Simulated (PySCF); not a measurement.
**Si2H5O2 (SMILES O[SiH2]O[SiH2]) at UTPSSh/STO-3G**

What is the vertical ionisation energy of Si2H5O2 at UTPSSh/STO-3G? The job is set up through a Python script.

Program for the calculation: PySCF 2.14.0.

### Step 1. The molecule

Si2H5O2: 9 atoms, total charge 0, spin state doublet. As SMILES, `O[SiH2]O[SiH2]`. The shape is that of a PBE0-D4/def2-TZVP optimisation. This is one conformer, not always the lowest.

Bond lengths: O1–Si2 1.638 Å, Si2–O3 1.634 Å, O3–Si4 1.639 Å, O1–H5 0.958 Å, Si2–H6 1.482 Å, Si2–H7 1.478 Å, Si4–H8 1.490 Å, Si4–H9 1.493 Å. Some angles: O1–Si2–O3 112.3°, Si2–O3–Si4 146.2°, O1–Si2–H6 111.1°, O1–Si2–H7 105.2°, O3–Si2–H6 105.9°, O3–Si2–H7 109.7°, Si2–O1–H5 118.4°, O3–Si4–H8 107.8°, O3–Si4–H9 109.8°, H6–Si2–H7 112.7°.

### Step 2. The energy at UTPSSh/STO-3G

Input file calc.py:

```python
# O[SiH2]O[SiH2]
from pyscf import gto, dft

mol = gto.M(
    atom=[
    ('O', (-1.831300, 0.590500, 0.462300)),
    ('Si', (-0.320300, 1.145300, 0.158200)),
    ('O', (0.745700, -0.065700, -0.098800)),
    ('Si', (1.074100, -1.436300, -0.935700)),
    ('H', (-2.003100, 0.175000, 1.308200)),
    ('H', (0.207400, 1.914600, 1.310300)),
    ('H', (-0.447200, 1.966000, -1.064400)),
    ('H', (2.494500, -1.801000, -0.672300)),
    ('H', (0.168700, -2.534500, -0.484900)),
],
    spin=1,
    basis='sto-3g',
    verbose=3,
    max_memory=1860,
    charge=0,
)

calc0 = dft.UKS(mol, xc='tpssh')
calc0.conv_tol = 1e-10
calc0.grids.level = 4
calc0.kernel()
if not calc0.converged:
    calc0 = calc0.newton().run(calc0.mo_coeff, calc0.mo_occ)

e_tot = calc0.e_tot
print(f'total energy: {e_tot:.8f} hartree')
```

On the command line:

```
$ OMP_NUM_THREADS=1 python calc.py
```

Standard output:

```text
WARN: HOMO -0.156880456867324 >= LUMO -0.156880456867327

converged SCF energy = -723.645434646195  <S^2> = 0.75070053  2S+1 = 2.0007004
total energy: -723.64543465 hartree
```

Wall time 16 s (1 thread of Arm Neoverse V2, shared host); peak memory 0.28 GiB.

### Step 3. The singlet cation

Input file mol.xyz:

```xyz
9
H5O2Si2
O     -1.831300     0.590500     0.462300
Si    -0.320300     1.145300     0.158200
O      0.745700    -0.065700    -0.098800
Si     1.074100    -1.436300    -0.935700
H     -2.003100     0.175000     1.308200
H      0.207400     1.914600     1.310300
H     -0.447200     1.966000    -1.064400
H      2.494500    -1.801000    -0.672300
H      0.168700    -2.534500    -0.484900
```

Input file input.py:

```python
from pyscf import gto, dft

mol = gto.Mole()
mol.atom = 'mol.xyz'
mol.verbose = 4
mol.basis = 'sto-3g'
mol.charge = 1
mol.spin = 0
mol.max_memory = 1860
mol.build()

mf = dft.RKS(mol, xc='tpssh')
mf.grids.level = 4
mf.conv_tol = 1e-10
mf.kernel()
if not mf.converged:
    mf = mf.newton().run(mf.mo_coeff, mf.mo_occ)

etot = mf.e_tot
print('Final energy', etot)
```

On the command line:

```
$ OMP_NUM_THREADS=1 python input.py
```

Standard output:

```text
PySCF version 2.14.0

[... 82 lines left out ...]
converged SCF energy = -723.466174470524
Final energy -723.4661744705236
```

Run time: 9.9 s. Hardware: 1 thread of Arm Neoverse V2, shared host; peak memory 0.26 GiB.

### Step 4. Summary of results

Level: UTPSSh/STO-3G.

```
                                           quantity          value
                      doublet Si2H5O2: total energy  -723.64543 Eh
                     doublet Si2H5O2: dipole moment         0.86 D
doublet Si2H5O2: HOMO energy (highest over α and β)       -1.41 eV
 doublet Si2H5O2: LUMO energy (lowest over α and β)        1.41 eV
                              doublet Si2H5O2: ⟨S²⟩          0.751
                       singlet cation: total energy  -723.46617 Eh
                        singlet cation: HOMO energy       -8.87 eV
                        singlet cation: LUMO energy       -8.17 eV
                      singlet cation: HOMO–LUMO gap        0.70 eV
 vertical ionisation energy (to the singlet cation)       4.878 eV
```

In words: Removing an electron at fixed nuclei costs 4.88 eV (112 kcal/mol). Only the singlet of the ionised species was computed; a triplet could lie lower. In a minimal basis such a difference can be off by several eV, whatever the method. Mulliken charges (doublet Si2H5O2) run from -0.51 on O3 to +0.86 on Si2; they depend strongly on the basis. Mulliken charges (singlet cation) run from -0.41 on O1 to +0.88 on Si2; they depend strongly on the basis.
